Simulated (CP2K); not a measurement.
# BIr under changes of volume

One of the cells (10.240 Å³/atom); the others are scaled copies at fixed shape and fractional positions:

```
B Ir
1.0
     2.73593    0.00000    0.00000
     0.00000    2.73593    0.00000
     0.00000    0.00000    2.73593
B Ir
1 1
Cartesian
  1.3680 1.3680 1.3680
  0.0000 0.0000 0.0000
```

The cell was built by a generator and needn't be a form met in nature.

| Property | Result |
| --- | --- |
| Program | CP2K 2026.2 |
| Functional | PBEsol |
| Potentials or basis | POTENTIAL_UZH B GTH-PBE-q3, Ir GTH-PBE-q17; TZVP-MOLOPT-PBE-GTH basis |
| Density cutoff | 6123 eV |
| k mesh | 10 × 10 × 10 |
| Occupations | fermi-dirac, width 0.01 eV |
| Spin | no spin polarisation |

| volume (Å³/atom) | energy over the lowest point (meV/atom) | pressure (GPa) |
| --- | --- | --- |
| 9.625 | 16.48 | 15.1 |
| 9.830 | 2.91 | 6.3 |
| 10.035 | 0.00 | -1.6 |
| 10.240 | 6.59 | -8.6 |
| 10.444 | 21.54 | -14.7 |
| 10.649 | ? | ? |
| 10.854 | 72.91 | -25.2 |

Task: What does the run at 10.649 Å³/atom give?

Result: Energy over the lowest point 43.89 meV/atom; pressure -20.2 GPa.

Worked out: A Birch-Murnaghan fit of order 3 (a polynomial in V^(-2/3)) to the other rows has its minimum at 9.99 Å³/atom with B0 = V·E''(V) = 370 GPa and B' = 4.9. It gives 43.92 meV/atom at 10.649 Å³/atom, against the run's 43.89, and -dE/dV = -20.2 GPa, against -20.2.

Energies are extrapolated to zero smearing.

Caveats: the potentials were made for another functional, which shifts forces and pressure; the basis of atomic orbitals isn't converged, which shifts pressures, moduli and gaps.

Run times: 7 timed runs behind this (PBEsol single point; inputs of 2 atoms) took 53 to 77 s of wall time each (median 70 s), on one thread of Intel Xeon Platinum 8488C (Sapphire Rapids). Launch command: `OMP_NUM_THREADS=1 cp2k.psmp -i bir_eos.inp -o bir_eos.out`. The hosts were shared, so the times are rough.
